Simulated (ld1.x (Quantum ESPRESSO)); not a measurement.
# Pseudopotential generation for selenium: TM, PBE, part 2 of 2

Do these settings give a usable potential? It is generated, then checked for transferability, scattering, ghosts and hardness.

ld1.x (Quantum ESPRESSO) 7.5; PBE, scalar-relativistic. Step numbers count through all parts.

### 3 Configuration tests

Se.test.in

```
 &input
   title='Se', zed=34., rel=1, dft='PBE', iswitch=2,
   config='[Ar] 3d10 4s2 4p4'
 /
 &test
   file_pseudo='Se.UPF', nconf=8,
   configts(1)='3s2 3p6 3d10 4s2 4p4',
   configts(2)='3s2 3p6 3d10 4s2 4p3',
   configts(3)='3s2 3p6 3d10 4s2 4p2',
   configts(4)='3s2 3p6 3d10 4s2 4p1',
   configts(5)='3s2 3p6 3d9 4s2 4p5',
   configts(6)='3s2 3p6 3d10 4s2 4p3.5',
   configts(7)='3s2 3p6 3d10 4s1 4p4',
   configts(8)='3s2 3p6 3d10 4s2 4p0'
 /
```

On the command line:

```console
ld1.x < Se.test.in > Se.test.out
```

Se.test.out, the pseudopotential blocks:

```text
     ---------------------- Testing the pseudopotential ----------------------

     Se
     scalar relativistic calculation

     atomic number is 34.00   valence charge is 24.00
     dft =PBE   lsd =0 sic =0 latt =0  beta=0.20 tr2=1.0E-14
     mesh =1211 r(mesh) =  99.34906 xmin = -7.00 dx = 0.01250

     n l     nl             e AE (Ry)        e PS (Ry)    De AE-PS (Ry)
     1 0     3S   1( 2.00)      -15.69293      -15.69364        0.00070
     2 1     3P   1( 6.00)      -11.24384      -11.24389        0.00005
     3 2     3D   1(10.00)       -3.90463       -3.90470        0.00007
     2 0     4S   1( 2.00)       -1.27058       -1.28850        0.01792  !
     3 1     4P   1( 4.00)       -0.47858       -0.48384        0.00527  !

     eps = 4.3E-15  iter = 23

     Etot =   -4859.930912 Ry,   -2429.965456 Ha,  -66122.728588 eV
     Etotps =  -772.704552 Ry,    -386.352276 Ha,  -10513.181012 eV

     Ekin =     453.787241 Ry,     226.893620 Ha,    6174.089941 eV
     Encl =   -1558.654847 Ry,    -779.327424 Ha,  -21206.579537 eV
     Ehrt =     615.100656 Ry,     307.550328 Ha,    8368.870759 eV
     Ecxc =     -94.695763 Ry,     -47.347882 Ha,   -1288.401498 eV
     (Ecc =     -30.769881 Ry,     -15.384941 Ha,    -418.645561 eV)
     Epseu=    -188.241838 Ry,     -94.120919 Ha,   -2561.160677 eV

     ---------------------- End of pseudopotential test ----------------------

     ---------------------- Testing the pseudopotential ----------------------

     Se
     scalar relativistic calculation

     atomic number is 34.00   valence charge is 24.00
     dft =PBE   lsd =0 sic =0 latt =0  beta=0.20 tr2=1.0E-14
     mesh =1211 r(mesh) =  99.34906 xmin = -7.00 dx = 0.01250

     n l     nl             e AE (Ry)        e PS (Ry)    De AE-PS (Ry)
     1 0     3S   1( 2.00)      -16.46489      -16.48036        0.01547  !
     2 1     3P   1( 6.00)      -12.01567      -12.03040        0.01472  !
     3 2     3D   1(10.00)       -4.67522       -4.68990        0.01469  !
     2 0     4S   1( 2.00)       -1.97407       -2.01104        0.03697  !
     3 1     4P   1( 3.00)       -1.13236       -1.15896        0.02660  !

     eps = 7.5E-15  iter = 17

     Etot =   -4859.133820 Ry,   -2429.566910 Ha,  -66111.883602 eV
     Etotps =  -771.891801 Ry,    -385.945901 Ha,  -10502.122972 eV
     dEtot_ae =       0.797092 Ry
     dEtot_ps =       0.812751 Ry,   Delta E=      -0.015659 Ry

     Ekin =     453.166836 Ry,     226.583418 Ha,    6165.648909 eV
     Encl =   -1539.906653 Ry,    -769.953326 Ha,  -20951.497358 eV
     Ehrt =     597.043384 Ry,     298.521692 Ha,    8123.189058 eV
     Ecxc =     -93.944685 Ry,     -46.972343 Ha,   -1278.182555 eV
     (Ecc =     -30.769881 Ry,     -15.384941 Ha,    -418.645561 eV)
     Epseu=    -188.250683 Ry,     -94.125342 Ha,   -2561.281027 eV

     ---------------------- End of pseudopotential test ----------------------

     ---------------------- Testing the pseudopotential ----------------------

     Se
     scalar relativistic calculation

     atomic number is 34.00   valence charge is 24.00
     dft =PBE   lsd =0 sic =0 latt =0  beta=0.20 tr2=1.0E-14
     mesh =1211 r(mesh) =  99.34906 xmin = -7.00 dx = 0.01250

     n l     nl             e AE (Ry)        e PS (Ry)    De AE-PS (Ry)
     1 0     3S   1( 2.00)      -17.36497      -17.39408        0.02911  !
     2 1     3P   1( 6.00)      -12.91542      -12.94367        0.02825  !
     3 2     3D   1(10.00)       -5.57233       -5.60068        0.02835  !
     2 0     4S   1( 2.00)       -2.76610       -2.82675        0.06065  !
     3 1     4P   1( 2.00)       -1.87154       -1.92472        0.05318  !

     eps = 9.6E-15  iter = 15

     Etot =   -4857.638255 Ry,   -2428.819128 Ha,  -66091.535400 eV
     Etotps =  -770.356593 Ry,    -385.178296 Ha,  -10481.235396 eV
     dEtot_ae =       2.292657 Ry
     dEtot_ps =       2.347959 Ry,   Delta E=      -0.055302 Ry

     Ekin =     452.175124 Ry,     226.087562 Ha,    6152.155971 eV
     Encl =   -1518.133981 Ry,    -759.066990 Ha,  -20655.265060 eV
     Ehrt =     576.963363 Ry,     288.481682 Ha,    7849.986467 eV
     Ecxc =     -93.054589 Ry,     -46.527295 Ha,   -1266.072183 eV
     (Ecc =     -30.769881 Ry,     -15.384941 Ha,    -418.645561 eV)
     Epseu=    -188.306510 Ry,     -94.153255 Ha,   -2562.040591 eV

     ---------------------- End of pseudopotential test ----------------------

     ---------------------- Testing the pseudopotential ----------------------

     Se
     scalar relativistic calculation

     atomic number is 34.00   valence charge is 24.00
     dft =PBE   lsd =0 sic =0 latt =0  beta=0.20 tr2=1.0E-14
     mesh =1211 r(mesh) =  99.34906 xmin = -7.00 dx = 0.01250

     n l     nl             e AE (Ry)        e PS (Ry)    De AE-PS (Ry)
     1 0     3S   1( 2.00)      -18.37133      -18.41277        0.04144  !
     2 1     3P   1( 6.00)      -13.92114      -13.96161        0.04048  !
     3 2     3D   1(10.00)       -6.57383       -6.61483        0.04100  !
     2 0     4S   1( 2.00)       -3.62504       -3.71559        0.09055  !
     3 1     4P   1( 1.00)       -2.67637       -2.76305        0.08668  !

     eps = 2.0E-15  iter = 12

     Etot =   -4855.369484 Ry,   -2427.684742 Ha,  -66060.667194 eV
     Etotps =  -768.018208 Ry,    -384.009104 Ha,  -10449.420047 eV
     dEtot_ae =       4.561428 Ry
     dEtot_ps =       4.686344 Ry,   Delta E=      -0.124916 Ry

     Ekin =     450.804912 Ry,     225.402456 Ha,    6133.513292 eV
     Encl =   -1493.857175 Ry,    -746.928588 Ha,  -20324.962299 eV
     Ehrt =     555.515280 Ry,     277.757640 Ha,    7558.170423 eV
     Ecxc =     -92.064276 Ry,     -46.032138 Ha,   -1252.598283 eV
     (Ecc =     -30.769881 Ry,     -15.384941 Ha,    -418.645561 eV)
     Epseu=    -188.416948 Ry,     -94.208474 Ha,   -2563.543180 eV

     ---------------------- End of pseudopotential test ----------------------

     ---------------------- Testing the pseudopotential ----------------------

     Se
     scalar relativistic calculation

     atomic number is 34.00   valence charge is 24.00
     dft =PBE   lsd =0 sic =0 latt =0  beta=0.20 tr2=1.0E-14
     mesh =1211 r(mesh) =  99.34906 xmin = -7.00 dx = 0.01250

     n l     nl             e AE (Ry)        e PS (Ry)    De AE-PS (Ry)
     1 0     3S   1( 2.00)      -16.58063      -16.58294        0.00231
     2 1     3P   1( 6.00)      -12.11407      -12.11756        0.00349
     3 2     3D   1( 9.00)       -4.75108       -4.74120       -0.00988  !
     2 0     4S   1( 2.00)       -1.43513       -1.45058        0.01545  !
     3 1     4P   1( 5.00)       -0.57288       -0.57424        0.00135

     eps = 8.1E-15  iter = 25

     Etot =   -4856.133039 Ry,   -2428.066519 Ha,  -66071.055886 eV
     Etotps =  -768.913109 Ry,    -384.456555 Ha,  -10461.595804 eV
     dEtot_ae =       3.797874 Ry
     dEtot_ps =       3.791443 Ry,   Delta E=       0.006431 Ry

     Ekin =     440.528479 Ry,     220.264239 Ha,    5993.695294 eV
     Encl =   -1533.188407 Ry,    -766.594203 Ha,  -20860.090962 eV
     Ehrt =     598.909100 Ry,     299.454550 Ha,    8148.573420 eV
     Ecxc =     -93.509037 Ry,     -46.754519 Ha,   -1272.255263 eV
     (Ecc =     -30.769881 Ry,     -15.384941 Ha,    -418.645561 eV)
     Epseu=    -181.653244 Ry,     -90.826622 Ha,   -2471.518292 eV

     ---------------------- End of pseudopotential test ----------------------

     ---------------------- Testing the pseudopotential ----------------------

     Se
     scalar relativistic calculation

     atomic number is 34.00   valence charge is 24.00
     dft =PBE   lsd =0 sic =0 latt =0  beta=0.20 tr2=1.0E-14
     mesh =1211 r(mesh) =  99.34906 xmin = -7.00 dx = 0.01250

     n l     nl             e AE (Ry)        e PS (Ry)    De AE-PS (Ry)
     1 0     3S   1( 2.00)      -16.06094      -16.06912        0.00819  !
     2 1     3P   1( 6.00)      -11.61180      -11.61929        0.00749  !
     3 2     3D   1(10.00)       -4.27213       -4.27959        0.00747  !
     2 0     4S   1( 2.00)       -1.60936       -1.63628        0.02691  !
     3 1     4P   1( 3.50)       -0.79310       -0.80842        0.01532  !

     eps = 3.0E-15  iter = 21

     Etot =   -4859.614169 Ry,   -2429.807084 Ha,  -66118.419074 eV
     Etotps =  -772.382662 Ry,    -386.191331 Ha,  -10508.801466 eV
     dEtot_ae =       0.316743 Ry
     dEtot_ps =       0.321891 Ry,   Delta E=      -0.005147 Ry

     Ekin =     453.523338 Ry,     226.761669 Ha,    6170.499359 eV
     Encl =   -1549.706055 Ry,    -774.853027 Ha,  -21084.825011 eV
     Ehrt =     606.382117 Ry,     303.191059 Ha,    8250.249001 eV
     Ecxc =     -94.340855 Ry,     -47.170428 Ha,   -1283.572729 eV
     (Ecc =     -30.769881 Ry,     -15.384941 Ha,    -418.645561 eV)
     Epseu=    -188.241206 Ry,     -94.120603 Ha,   -2561.152087 eV

     ---------------------- End of pseudopotential test ----------------------

     ---------------------- Testing the pseudopotential ----------------------

     Se
     scalar relativistic calculation

     atomic number is 34.00   valence charge is 24.00
     dft =PBE   lsd =0 sic =0 latt =0  beta=0.20 tr2=1.0E-14
     mesh =1211 r(mesh) =  99.34906 xmin = -7.00 dx = 0.01250

     n l     nl             e AE (Ry)        e PS (Ry)    De AE-PS (Ry)
     1 0     3S   1( 2.00)      -16.58631      -16.60087        0.01456  !
     2 1     3P   1( 6.00)      -12.13647      -12.15032        0.01385  !
     3 2     3D   1(10.00)       -4.79328       -4.80726        0.01399  !
     2 0     4S   1( 1.00)       -2.03685       -2.07340        0.03656  !
     3 1     4P   1( 4.00)       -1.18268       -1.20681        0.02413  !

     eps = 8.3E-15  iter = 18

     Etot =   -4858.285861 Ry,   -2429.142930 Ha,  -66100.346523 eV
     Etotps =  -771.032389 Ry,    -385.516195 Ha,  -10490.430078 eV
     dEtot_ae =       1.645051 Ry
     dEtot_ps =       1.672163 Ry,   Delta E=      -0.027111 Ry

     Ekin =     454.299497 Ry,     227.149748 Ha,    6181.059541 eV
     Encl =   -1537.040337 Ry,    -768.520168 Ha,  -20912.499143 eV
     Ehrt =     594.616025 Ry,     297.308012 Ha,    8090.163156 eV
     Ecxc =     -93.829487 Ry,     -46.914743 Ha,   -1276.615204 eV
     (Ecc =     -30.769881 Ry,     -15.384941 Ha,    -418.645561 eV)
     Epseu=    -189.078087 Ry,     -94.539043 Ha,   -2572.538428 eV

     ---------------------- End of pseudopotential test ----------------------

     ---------------------- Testing the pseudopotential ----------------------

     Se
     scalar relativistic calculation

     atomic number is 34.00   valence charge is 24.00
     dft =PBE   lsd =0 sic =0 latt =0  beta=0.20 tr2=1.0E-14
     mesh =1211 r(mesh) =  99.34906 xmin = -7.00 dx = 0.01250

     n l     nl             e AE (Ry)        e PS (Ry)    De AE-PS (Ry)
     1 0     3S   1( 2.00)      -19.47059      -19.52302        0.05244  !
     2 1     3P   1( 6.00)      -15.01937      -15.07078        0.05141  !
     3 2     3D   1(10.00)       -7.66598       -7.71884        0.05287  !
     2 0     4S   1( 2.00)       -4.53649       -4.66552        0.12903  !
     3 1     4P   1( 0.00)       -3.53323       -3.66271        0.12949  !

     eps = 7.7E-15  iter = 12

     Etot =   -4852.269044 Ry,   -2426.134522 Ha,  -66018.483566 eV
     Etotps =  -764.810041 Ry,    -382.405020 Ha,  -10405.770710 eV
     dEtot_ae =       7.661868 Ry
     dEtot_ps =       7.894512 Ry,   Delta E=      -0.232644 Ry

     Ekin =     449.043921 Ry,     224.521961 Ha,    6109.553789 eV
     Encl =   -1467.392291 Ry,    -733.696146 Ha,  -19964.889208 eV
     Ehrt =     533.122956 Ry,     266.561478 Ha,    7253.507334 eV
     Ecxc =     -91.001138 Ry,     -45.500569 Ha,   -1238.133558 eV
     (Ecc =     -30.769881 Ry,     -15.384941 Ha,    -418.645561 eV)
     Epseu=    -188.583488 Ry,     -94.291744 Ha,   -2565.809066 eV

     ---------------------- End of pseudopotential test ----------------------
```

Excitation and ionisation energies from 3s2 3p6 3d10 4s2 4p4, with the error of the potential.

```csv
valence configuration,charge,ΔE all-electron (eV),error AE − PS (meV)
3s2 3p6 3d10 4s2 4p3,+1,10.845,-213
3s2 3p6 3d10 4s2 4p2,+2,31.193,-752
3s2 3p6 3d10 4s2 4p1,+3,62.061,-1700
3s2 3p6 3d9 4s2 4p5,0,51.673,+87
3s2 3p6 3d10 4s2 4p3.5,+0.5,4.310,-70
3s2 3p6 3d10 4s1 4p4,+1,22.382,-369
3s2 3p6 3d10 4s2 4p0,+4,104.245,-3165
```

### 4 Logarithmic derivatives

Taken from the files of the generation run. The phase is arctan(r·u′/u) with u = r·R, unwrapped, with energies in Ry. A pole is an energy at which the radial function vanishes at the test radius. The pseudo phase is shifted by a multiple of π to meet the all-electron one at the reference energy. Levels narrower than the energy grid can be missing from the poles. The last column is the largest difference on the grid between −1 and +1 Ry.

| channel | radius (bohr) | reference (Ry) | poles AE | poles PS | window around the reference with phases within 0.05 rad (Ry) | largest difference near zero (rad) |
| --- | --- | --- | --- | --- | --- | --- |
| s | 1.00 | -15.69 | -13.79 | -13.79 | below 3.9 | 0.016 |
| p | 1.00 | -11.24 | -9.05 | -9.05 | the whole range | 0.006 |
| d | 1.00 | -3.90 | -1.52 | -1.50 | the whole range | 0.004 |

Phases (rad) along the scan:

```csv
E (Ry),s AE,s PS,p AE,p PS
-18.00,0.685,0.682,1.210,1.210
-17.04,-0.189,-0.193,1.172,1.171
-16.08,-1.097,-1.098,1.115,1.114
-15.12,-1.408,-1.408,1.021,1.020
-14.16,-1.538,-1.539,0.840,0.838
-13.20,-1.611,-1.611,0.385,0.383
-12.24,-1.658,-1.659,-0.586,-0.588
-11.28,-1.693,-1.694,-1.198,-1.198
-10.32,-1.721,-1.722,-1.432,-1.432
-9.36,-1.746,-1.747,-1.546,-1.546
-8.40,-1.768,-1.769,-1.614,-1.615
-7.44,-1.789,-1.791,-1.662,-1.662
-6.48,-1.810,-1.812,-1.698,-1.699
-5.52,-1.832,-1.835,-1.729,-1.730
-4.56,-1.854,-1.858,-1.756,-1.758
-3.60,-1.879,-1.884,-1.782,-1.784
-2.64,-1.906,-1.912,-1.807,-1.809
-1.68,-1.937,-1.944,-1.832,-1.835
-0.72,-1.972,-1.982,-1.859,-1.863
0.24,-2.014,-2.028,-1.889,-1.894
1.20,-2.065,-2.083,-1.921,-1.928
2.16,-2.127,-2.153,-1.959,-1.968
3.12,-2.206,-2.243,-2.004,-2.015
4.08,-2.309,-2.362,-2.058,-2.073
```

### 5 Plane-wave convergence, by spherical Bessel functions

A separate test, outside the generator: the pseudo-atom's Hamiltonian at the reference potential is diagonalised in spherical Bessel functions j_l(qr) that vanish at 20 bohr, with q² up to the cutoff.

All-electron valence levels (Ry): 3p -11.2438, 4p -0.4786, 3d -3.9046, 3s -15.6929, 4s -1.2706. The lowest levels of each channel (Ry) by cutoff; the last column sums, over occupied levels, occupation times the distance from the level at 400 Ry. A positive value at high cutoff is not a bound level.

```csv
cutoff (Ry),p #1,p #2,d #1,s #1,s #2,f #1,Σ f·Δε (mRy)
8,-2.2356,-0.0102,0.0646,-10.3085,-0.5365,0.1158,107897.3
25,-6.8682,-0.1807,0.0402,-13.8386,-1.0628,0.1158,71063.4
50,-10.0356,-0.3717,-0.3382,-14.0977,-1.1069,0.1158,46904.4
100,-11.2046,-0.4774,-1.5672,-15.2691,-1.2280,0.1158,24592.3
180,-11.2427,-0.4835,-3.4821,-15.6284,-1.2823,0.1158,4363.4
400,-11.2439,-0.4838,-3.9040,-15.6904,-1.2881,0.1158,0.0
```

The sum stays within 10 mRy only somewhere over 300 Ry and within 1 mRy only somewhere over 300 Ry. The sum leaves out empty levels, which can need more. Ghost test: no level below the all-electron spectrum of its channel (p, d, s, f tested).

### 6 Outcome

The summary covers parts 1 to 2.

| quantity | value |
| --- | --- |
| cutoffs for 10 and 1 mRy, occupied levels | over 300 Ry and over 300 Ry |
| bound ghosts | none found |
| largest miss of a reference level | 244 meV (4s) |
| largest test error (AE − PS) | -3165 meV, for 3s2 3p6 3d10 4s2 4p0 |
| largest phase difference near zero energy, channels read | 0.016 rad |

In words: Already in the reference configuration the 4s level is off by 244 meV; it has no partial wave or projector of its own. By total energies transferability is poor: the largest error is 3165 meV on 104.2 eV, for 3s2 3p6 3d10 4s2 4p0. That test lies far up in energy; among those under 40 eV, nearer to bonding, the largest error is 752 meV. By its cutoff, over 300 Ry for the looser tolerance, it is very hard. The Bessel-basis test finds no level below the valence levels. Near zero energy the phases of the channels with partial waves agree within 0.016 rad.

The run behind this took 2.3 s of wall time on one thread (processor not recorded).
